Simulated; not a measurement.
# OH on a two-dimensional sheet of AlN of the honeycomb type: tilt and height of an adsorbed molecule, part 3 of 3

A grid of calculations on OH on a two-dimensional sheet of AlN of the honeycomb type (8 atoms of substrate and one adsorbate in a 2 × 2 cell), to see where the energy is lowest and how it rises around there.

DFT PBE+D3(BJ), scalar-relativistic, plane waves, PAW. Earlier steps stand in the parts before.

## 11. Point (45°, 2.89 Å)

Contents of input.yaml:

```yaml
crystal:
  lattice:
    - [6.242170092, 0.0, 0.0]
    - [-3.121085046, 5.4058778744, 0.0]
    - [0.0, 0.0, 18.0]
  atoms:
    - { symbol: Al, position: [0.1666666667, 0.3333333333, 0.2222222222] }
    - { symbol: Al, position: [0.1666666667, 0.8333333333, 0.2222222222] }
    - { symbol: Al, position: [0.6666666667, 0.3333333333, 0.2222222222] }
    - { symbol: Al, position: [0.6666666667, 0.8333333333, 0.2222222222] }
    - { symbol: "N", position: [0.3333333333, 0.1666666667, 0.2222222222] }
    - { symbol: "N", position: [0.3333333333, 0.6666666667, 0.2222222222] }
    - { symbol: "N", position: [0.8333333333, 0.1666666667, 0.2222222222] }
    - { symbol: "N", position: [0.8333333333, 0.6666666667, 0.2222222222] }
    - { symbol: O, position: [0.75, 0.75, 0.3827777778], spin: 1.0 }
    - { symbol: H, position: [0.8632789993, 0.75, 0.4220614878] }
basis:
  ecutwfc: 420
kpoints:
  mp_grid: { grid: [6, 6, 1] }
hamiltonian:
  xc: pbe
  pseudopotentials: { kind: paw, paw: { folder: soft_1 } }
  dispersion: d3bj
scf:
  occupations: { method: gaussian, width: 0.05 }
output:
  forces: true
  eigenvalues: true
  populations: true
magnetization:
  spin_polarized: true
efield:
  axis: 3
  dipole_correction: true
  ramp_width: 0.04
```

Launch:

```sh
$ dft run input.yaml --threads 1 --pin off --max-ram 3072MiB --backend cpu --events-out ev --progress --plain --runs-dir out
```

What it wrote:

```text
Warning: RAYON_NUM_THREADS=1 ignored (pool sized by the plan → 1); use --threads N
Engine: dft, aarch64-unknown-linux-gnu
Pseudopotentials: kind: paw
Pseudopotential: Al, paw, valence charge 3, recommended cutoff 420 eV (normal), <dir>
Pseudopotential: N, paw, valence charge 5, recommended cutoff 420 eV (normal), <dir>
Pseudopotential: O, paw, valence charge 6, recommended cutoff 420 eV (normal), <dir>
Pseudopotential: H, paw, valence charge 1, recommended cutoff 420 eV (normal), <dir>
Functional definition: PBE
  parameter kappa = 0.804
  parameter beta = 0.06672455060314922
  exchange = pbe_x(kappa = kappa, mu = beta*pi^2/3)
  correlation = pbe_c(beta = beta)
Crystal: 10 atoms, lattice volume = 607.399 Å³
Basis set: ecut = 420 eV, 11905 PW (Γ), exchange–correlation on 90×90×250 points (8 copies of the dense FFT grid, shifted against one another)
Bands: 30, of which v1, the nominal top of the filled ones, is band 20 counted from 1 (19 counted from 0)
Symmetry: 1 space group operations
k-points: 20 of 36 (time reversal used)
Non-local potential: Al, projectors of the file, l = 0: 2, l = 1: 2, l = 2: 1
Non-local potential: N, projectors of the file, l = 0: 2, l = 1: 2, l = 2: 1
Non-local potential: O, projectors of the file, l = 0: 2, l = 1: 2, l = 2: 1
Non-local potential: H, projectors of the file, l = 0: 2, l = 1: 1
PAW form: soft (Blöchl's): semilocal exchange-correlation on the pseudo side does not see the compensation charge
PAW one-centre angular grid: Al, 110 points (default); XC on 64 Gauss nodes
PAW one-centre angular grid: N, 110 points (default); XC on 64 Gauss nodes
PAW one-centre angular grid: O, 110 points (default); XC on 64 Gauss nodes
PAW one-centre angular grid: H, 110 points (default); XC on 64 Gauss nodes
Starting moments: Σ|m| = 1 μB on 1 of 10 sites
Initial wavefunctions: pseudopotential atomic-orbital guess
Functional: x = pbe(κ = 0.804, μ = 0.2195149727645171), c = pbe(β = 0.06672455060314922)
SCF iter   1: F=—  HF=-4289.856940 eV  |F-HF|=—  |Δ(HF+E_count)|=         —  Δρ=4.04e-2 (↑4.00e-2 ↓4.04e-2)  dr2=5.30e1  dr2_m=1.58e-1  M=1.000 μB ∫|m|=1.036 μB  β_m=1.00  ethr=3.10e-3  p=-0.000 e·Å  D=-3.98e-7 V/Å  ΔV_dip=0.00 eV  dr2_dipole=2.09e-2  V_vac-E_F(+/−)=9.76/9.76 eV  ⟨swp⟩=7.7  Hψ=6502  notcnv=0  defer=13
efield: sawtooth ramp at fractional position 0.8021 (placed from the atoms, in the widest stretch of the axis that holds none; the zero of the levels goes with the place), width 0.0400; the density the first Hamiltonian is built on has a dipole p = -0.000 e·Å; the dipole correction subtracts the counter field D = -3.98e-7 V/Å, which shifts the + side's vacuum level by +0.00 eV against the − side's; the planar-averaged density in the ramp window peaks in size at 1.8e-6 e/Å³
preconditioner: auto → LDOS  [metal: Δε(μ)=0.022 eV  Ē_g=10.609 eV  σ=0.050 eV  W_gap=0.25  n_scr=50 (ndim 8)  ℏωp=8.1 eV  f_vac=0.646  D(μ)=20.79/eV (n_scr^D=176)]
spin=Collinear: LDOS preconditioning applied to the charge; magnetization (m = ρ↑ − ρ↓) channel mixes plain (no charge-response kernel on spin).
SCF iter   2: F=—  HF=-4276.845974 eV  |F-HF|=—  |Δ(HF+E_count)|=    1.30e1  Δρ=1.98e-2 (↑1.59e-2 ↓1.98e-2)  dr2=9.49e0  dr2_m=1.69e-1  M=1.000 μB ∫|m|=1.065 μB  β_m=1.00  ethr=3.10e-3  p=-0.380 e·Å  D=-1.13e-1 V/Å  ΔV_dip=2.04 eV  dr2_dipole=1.95e-1  V_vac-E_F(+/−)=9.04/7.00 eV  ⟨swp⟩=4.0  Hψ=3580  notcnv=0  defer=92  κ⁻¹=1.0e0(r=1)
preconditioner: auto → Resta (q_TF=auto, 1.726 Å⁻¹)  ε∞=1.7  [insulator: Δε(μ)=0.266 eV  Ē_g=11.295 eV  σ=0.050 eV  W_gap=1.00  n_scr=50 (ndim 8)  ℏωp=9.2 eV  f_vac=0.652  D(μ)=0.01/eV (n_scr^D=0)  ε∞_Penn≈1.7  vacuum switching on, ρ_ref=9.3e-3 e/Å³]
spin=Collinear: Resta preconditioning applied to the charge; magnetization (m = ρ↑ − ρ↓) channel mixes plain (no charge-response kernel on spin).
SCF iter   3: F=—  HF=-4274.607427 eV  |F-HF|=—  |Δ(HF+E_count)|=    2.24e0  Δρ=1.42e-2 (↑8.80e-3 ↓1.42e-2)  dr2=2.16e0  dr2_m=2.09e-1  M=0.911 μB ∫|m|=1.003 μB  β_m=0.30  ethr=3.10e-3  p=-0.194 e·Å  D=-5.78e-2 V/Å  ΔV_dip=1.04 eV  dr2_dipole=2.19e-2  V_vac-E_F(+/−)=7.11/6.07 eV  ⟨swp⟩=3.1  Hψ=2925  notcnv=0  defer=103  κ⁻¹=1.9e-1(r=2)
SCF iter   4: F=—  HF=-4274.588197 eV  |F-HF|=—  |Δ(HF+E_count)|=   1.92e-2  Δρ=7.93e-3 (↑6.80e-3 ↓7.93e-3)  dr2=1.37e0  dr2_m=8.99e-3  M=1.000 μB ∫|m|=1.080 μB  β_m=1.00  ethr=3.10e-3  p=-0.264 e·Å  D=-7.85e-2 V/Å  ΔV_dip=1.41 eV  dr2_dipole=1.10e-1  V_vac-E_F(+/−)=6.59/5.18 eV  ⟨swp⟩=2.8  Hψ=2536  notcnv=0  defer=103  κ⁻¹=6.0e-2(r=3)
SCF iter   5: F=—  HF=-4274.392702 eV  |F-HF|=—  |Δ(HF+E_count)|=   1.95e-1  Δρ=5.02e-3 (↑5.02e-3 ↓4.57e-3)  dr2=4.47e-1  dr2_m=8.82e-3  M=1.000 μB ∫|m|=1.077 μB  β_m=0.30  ethr=3.10e-3  p=-0.146 e·Å  D=-4.36e-2 V/Å  ΔV_dip=0.78 eV  dr2_dipole=2.55e-2  V_vac-E_F(+/−)=6.19/5.40 eV  ⟨swp⟩=2.9  Hψ=1747  notcnv=0  defer=114  κ⁻¹=1.9e-3(r=4)
SCF iter   6: F=—  HF=-4274.591297 eV  |F-HF|=—  |Δ(HF+E_count)|=   1.99e-1  Δρ=2.24e-2 (↑3.64e-3 ↓2.24e-2)  dr2=5.73e0  dr2_m=7.06e-1  M=0.376 μB ∫|m|=0.543 μB  β_m=0.30  ethr=1.15e-3  p=0.008 e·Å  D=2.40e-3 V/Å  ΔV_dip=-0.04 eV  dr2_dipole=6.69e-1  V_vac-E_F(+/−)=5.47/5.52 eV  ⟨swp⟩=4.5  Hψ=2590  notcnv=0  defer=110  κ⁻¹=9.9e-4(r=5)
SCF iter   7: F=—  HF=-4274.539327 eV  |F-HF|=—  |Δ(HF+E_count)|=   5.20e-2  Δρ=1.57e-2 (↑2.37e-3 ↓1.57e-2)  dr2=3.45e0  dr2_m=2.60e-1  M=0.758 μB ∫|m|=0.855 μB  β_m=0.30  ethr=1.15e-3  p=-0.056 e·Å  D=-1.66e-2 V/Å  ΔV_dip=0.30 eV  dr2_dipole=4.20e-1  V_vac-E_F(+/−)=5.76/5.46 eV  ⟨swp⟩=3.0  Hψ=2541  notcnv=0  defer=104  κ⁻¹=4.2e-4(r=6)
SCF iter   8: F=—  HF=-4274.473501 eV  |F-HF|=—  |Δ(HF+E_count)|=   6.58e-2  Δρ=1.18e-2 (↑3.63e-3 ↓1.18e-2)  dr2=2.40e0  dr2_m=1.08e-1  M=0.902 μB ∫|m|=0.975 μB  β_m=0.30  ethr=1.15e-3  p=-0.105 e·Å  D=-3.11e-2 V/Å  ΔV_dip=0.56 eV  dr2_dipole=2.88e-1  V_vac-E_F(+/−)=5.97/5.40 eV  ⟨swp⟩=2.7  Hψ=1360  notcnv=0  defer=104  κ⁻¹=1.0e-4(r=7)
SCF iter   9: F=—  HF=-4274.533494 eV  |F-HF|=—  |Δ(HF+E_count)|=   6.00e-2  Δρ=1.31e-2 (↑4.85e-3 ↓1.31e-2)  dr2=3.28e0  dr2_m=1.04e-1  M=0.922 μB ∫|m|=0.995 μB  β_m=0.30  ethr=1.15e-3  p=-0.104 e·Å  D=-3.10e-2 V/Å  ΔV_dip=0.56 eV  dr2_dipole=3.88e-1  V_vac-E_F(+/−)=5.98/5.42 eV  ⟨swp⟩=1.0  Hψ=1347  notcnv=0  defer=104  κ⁻¹=7.7e-6(r=8)
SCF iter  10: F=—  HF=-4274.519112 eV  |F-HF|=—  |Δ(HF+E_count)|=   1.44e-2  Δρ=1.23e-2 (↑6.23e-3 ↓1.23e-2)  dr2=3.22e0  dr2_m=6.32e-2  M=0.969 μB ∫|m|=1.037 μB  β_m=1.20  ethr=1.15e-3  p=-0.137 e·Å  D=-4.09e-2 V/Å  ΔV_dip=0.74 eV  dr2_dipole=3.47e-1  V_vac-E_F(+/−)=6.12/5.38 eV  ⟨swp⟩=1.3  Hψ=1113  notcnv=0  defer=104
[... 1 line left out ...]
spin-set hold released at iteration 10 (site moments contracting): the magnetisation degrees of freedom join the quasi-Newton model from the next iteration; the mixer history was flushed
SCF iter  11: F=—  HF=-4275.009172 eV  |F-HF|=—  |Δ(HF+E_count)|=   4.90e-1  Δρ=2.58e-2 (↑4.85e-3 ↓2.58e-2)  dr2=4.29e0  dr2_m=7.93e-1  M=1.000 μB ∫|m|=1.194 μB  β_m=1.20  ethr=1.15e-3  p=-0.460 e·Å  D=-1.37e-1 V/Å  ΔV_dip=2.47 eV  dr2_dipole=3.15e-1  V_vac-E_F(+/−)=5.59/3.12 eV  ⟨swp⟩=4.7  Hψ=3941  notcnv=0  defer=130  κ⁻¹=1.0e0(r=1)
density mixer auto → broyden: gapped, with many states about μ (density of states about μ 0.61 of a free-electron gas's, 50 screened modes)
SCF iter  12: F=—  HF=-4274.647645 eV  |F-HF|=—  |Δ(HF+E_count)|=   3.62e-1  Δρ=1.67e-2 (↑5.43e-3 ↓1.67e-2)  dr2=2.08e0  dr2_m=2.31e-1  M=1.000 μB ∫|m|=1.145 μB  β_m=1.20  ethr=1.15e-3  p=-0.328 e·Å  D=-9.76e-2 V/Å  ΔV_dip=1.76 eV  dr2_dipole=1.68e-1  V_vac-E_F(+/−)=5.89/4.13 eV  ⟨swp⟩=3.3  Hψ=2750  notcnv=0  defer=92  κ⁻¹=6.9e-3(r=2)
SCF iter  13: F=—  HF=-4274.339628 eV  |F-HF|=—  |Δ(HF+E_count)|=   3.08e-1  Δρ=5.67e-3 (↑4.70e-3 ↓5.67e-3)  dr2=2.34e-1  dr2_m=1.36e-2  M=1.000 μB ∫|m|=1.082 μB  β_m=1.20  ethr=1.15e-3  p=-0.158 e·Å  D=-4.70e-2 V/Å  ΔV_dip=0.85 eV  dr2_dipole=6.88e-3  V_vac-E_F(+/−)=5.95/5.11 eV  ⟨swp⟩=3.4  Hψ=2605  notcnv=0  defer=114  κ⁻¹=2.8e-3(r=3)
SCF iter  14: F=—  HF=-4274.358353 eV  |F-HF|=—  |Δ(HF+E_count)|=   1.87e-2  Δρ=3.20e-3 (↑2.32e-3 ↓3.20e-3)  dr2=5.33e-2  dr2_m=1.25e-2  M=1.000 μB ∫|m|=1.082 μB  β_m=1.20  ethr=6.00e-4  p=-0.137 e·Å  D=-4.08e-2 V/Å  ΔV_dip=0.73 eV  dr2_dipole=1.09e-3  V_vac-E_F(+/−)=5.86/5.13 eV  ⟨swp⟩=2.0  Hψ=2394  notcnv=0  defer=112  κ⁻¹=1.5e-3(r=4)
SCF iter  15: F=—  HF=-4274.383034 eV  |F-HF|=—  |Δ(HF+E_count)|=   2.47e-2  Δρ=3.72e-3 (↑1.34e-3 ↓3.72e-3)  dr2=6.77e-2  dr2_m=1.36e-2  M=1.000 μB ∫|m|=1.085 μB  β_m=1.20  ethr=1.37e-4  p=-0.152 e·Å  D=-4.52e-2 V/Å  ΔV_dip=0.81 eV  dr2_dipole=3.84e-3  V_vac-E_F(+/−)=5.90/5.08 eV  ⟨swp⟩=2.0  Hψ=2176  notcnv=0  defer=112  κ⁻¹=4.1e-4(r=5)
SCF iter  16: F=—  HF=-4274.409770 eV  |F-HF|=—  |Δ(HF+E_count)|=   2.67e-2  Δρ=3.79e-3 (↑7.82e-4 ↓3.79e-3)  dr2=1.45e-1  dr2_m=1.55e-2  M=1.000 μB ∫|m|=1.092 μB  β_m=1.20  ethr=1.37e-4  p=-0.176 e·Å  D=-5.24e-2 V/Å  ΔV_dip=0.94 eV  dr2_dipole=1.65e-2  V_vac-E_F(+/−)=5.94/5.00 eV  ⟨swp⟩=2.7  Hψ=2214  notcnv=0  defer=112  κ⁻¹=4.9e-5(r=6)
SCF iter  17: F=—  HF=-4274.418338 eV  |F-HF|=—  |Δ(HF+E_count)|=   8.57e-3  Δρ=4.58e-3 (↑3.34e-4 ↓4.58e-3)  dr2=2.05e-1  dr2_m=2.88e-2  M=1.000 μB ∫|m|=1.100 μB  β_m=1.20  ethr=1.37e-4  p=-0.161 e·Å  D=-4.79e-2 V/Å  ΔV_dip=0.86 eV  dr2_dipole=2.39e-2  V_vac-E_F(+/−)=5.82/4.96 eV  ⟨swp⟩=2.3  Hψ=2503  notcnv=0  defer=112  κ⁻¹=2.2e-5(r=7)
SCF iter  18: F=—  HF=-4274.407174 eV  |F-HF|=—  |Δ(HF+E_count)|=   1.12e-2  Δρ=1.20e-3 (↑1.91e-4 ↓1.20e-3)  dr2=6.47e-3  dr2_m=2.09e-3  M=1.000 μB ∫|m|=1.085 μB  β_m=1.20  ethr=1.37e-4  p=-0.130 e·Å  D=-3.86e-2 V/Å  ΔV_dip=0.69 eV  dr2_dipole=4.44e-4  V_vac-E_F(+/−)=5.81/5.12 eV  ⟨swp⟩=2.7  Hψ=2328  notcnv=0  defer=112  κ⁻¹=1.9e-5(r=8)
SCF iter  19: F=—  HF=-4274.411702 eV  |F-HF|=—  |Δ(HF+E_count)|=   4.53e-3  Δρ=1.56e-3 (↑1.30e-4 ↓1.56e-3)  dr2=2.65e-2  dr2_m=3.48e-3  M=1.000 μB ∫|m|=1.088 μB  β_m=1.20  ethr=1.66e-5  p=-0.138 e·Å  D=-4.12e-2 V/Å  ΔV_dip=0.74 eV  dr2_dipole=3.21e-3  V_vac-E_F(+/−)=5.82/5.08 eV  ⟨swp⟩=2.0  Hψ=1576  notcnv=0  defer=112  κ⁻¹=1.1e-4(r=8)
SCF iter  20: F=—  HF=-4274.411869 eV  |F-HF|=—  |Δ(HF+E_count)|=   1.68e-4  Δρ=3.17e-4 (↑8.69e-5 ↓3.17e-4)  dr2=9.01e-4  dr2_m=1.24e-4  M=1.000 μB ∫|m|=1.084 μB  β_m=1.20  ethr=1.66e-5  p=-0.124 e·Å  D=-3.70e-2 V/Å  ΔV_dip=0.67 eV  dr2_dipole=7.69e-5  V_vac-E_F(+/−)=5.81/5.14 eV  ⟨swp⟩=2.0  Hψ=1910  notcnv=0  defer=112  κ⁻¹=5.8e-5(r=8)
Error: SIGTERM received: cancelled by the caller after 20 completed SCF iterations
```

Wall time 85 s (1 thread of Arm Neoverse V2, shared host).

Time ran out before the run ended; nothing from it is used below.

## 12. The map

38 points were computed, and 4 have no value (skipped by design, atoms too close, or no result). Energies in eV, from the lowest computed point:

```tsv
height of O9 above the plane of Al1 (Å) ↓, tilt of the O9-H10 axis from the surface normal (°) →	0	15	30	45	60	75	90
2.89	0.76	0.72	0.67	–	0.60	–	0.62
2.39	0.55	0.45	0.36	0.27	0.22	0.21	0.27
2.04	0.36	0.24	0.14	0.05	0.00	–	0.12
1.78	0.35	0.27	0.20	0.15	0.14	0.21	0.40
1.56	0.82	0.79	0.79	0.80	0.87	–	1.37
1.34	2.33	2.34	2.39	2.51	2.74	3.12	3.68
```

Geometry at the lowest point:

```xyz
10
Lattice="6.242 0.000 0.000 -3.121 5.406 0.000 0.000 0.000 18.000" Properties=species:S:1:pos:R:3 pbc="T T T"
Al    0.000    1.802    4.000
Al   -1.560    4.505    4.000
Al    3.121    1.802    4.000
Al    1.560    4.505    4.000
N     1.560    0.901    4.000
N     0.000    3.604    4.000
N     4.682    0.901    4.000
N     3.121    3.604    4.000
O     2.341    4.054    6.040
H     3.207    4.054    6.540
```

The dipole moment (e·Å) at each point:

```
height of O9 above the plane of Al1 (Å) ↓, tilt of the O9-H10 axis from the surface normal (°) →      0     15     30     45     60     75     90
                                                                                            2.89  −0.06  −0.07  −0.09      –  −0.17      –  −0.27
                                                                                            2.39  −0.09  −0.08  −0.10  −0.13  −0.17  −0.22  −0.28
                                                                                            2.04  −0.08  −0.06  −0.06  −0.09  −0.14      –  −0.25
                                                                                            1.78  −0.02   0.00  −0.01  −0.03  −0.08  −0.14  −0.20
                                                                                            1.56   0.05   0.07   0.06   0.03  −0.02      –  −0.15
                                                                                            1.34   0.08   0.10   0.09   0.07   0.03  −0.02  −0.08
```

The band gap on the k-mesh (eV) at each point:

| height of O9 above the plane of Al1 (Å) ↓, tilt of the O9-H10 axis from the surface normal (°) → | 0 | 15 | 30 | 45 | 60 | 75 | 90 |
| --- | --- | --- | --- | --- | --- | --- | --- |
| 2.89 | 0.13 | 0.22 | 0.30 | – | 0.42 | – | 0.43 |
| 2.39 | 0.27 | 0.45 | 0.61 | 0.74 | 0.82 | 0.82 | 0.77 |
| 2.04 | 0.46 | 0.75 | 0.96 | 1.10 | 1.18 | – | 1.13 |
| 1.78 | 0.93 | 1.02 | 1.10 | 1.18 | 1.23 | 1.24 | 1.22 |
| 1.56 | 0.99 | 0.98 | 1.00 | 1.04 | 1.08 | – | 1.11 |
| 1.34 | 0.80 | 0.59 | 0.34 | 0.19 | 0.10 | 0.10 | 0.23 |

## 13. Results

This closing draws on all 3 parts.

| quantity | value |
| --- | --- |
| lowest point | (60°, 2.04 Å) |
| highest computed point (blank points may lie higher) | (90°, 1.34 Å), 3.68 eV above the lowest |
| dipole moment (e·Å) | −0.28 at (90°, 2.39 Å) to 0.10 at (15°, 1.34 Å); −0.14 at the lowest point |
| band gap on the k-mesh (eV) | 0.10 at (75°, 1.34 Å) to 1.24 at (75°, 1.78 Å); 1.18 at the lowest point |
| time for all points | 76 min on 1 thread, shared host |

What this shows: The lowest computed point is at (60°, 2.04 Å). No other kind of well shows on this grid. The highest computed point, (90°, 1.34 Å), lies 3.68 eV above the lowest. Round the minimum the valley is somewhat tilted: raising the first coordinate shifts the best value of the second coordinate upwards (coupling k₁₂/√(k₁₁k₂₂) about −0.2).

The gaps are Kohn-Sham values of a semilocal functional, not quasiparticle or optical gaps. Such gaps usually fall short of the measured ones.
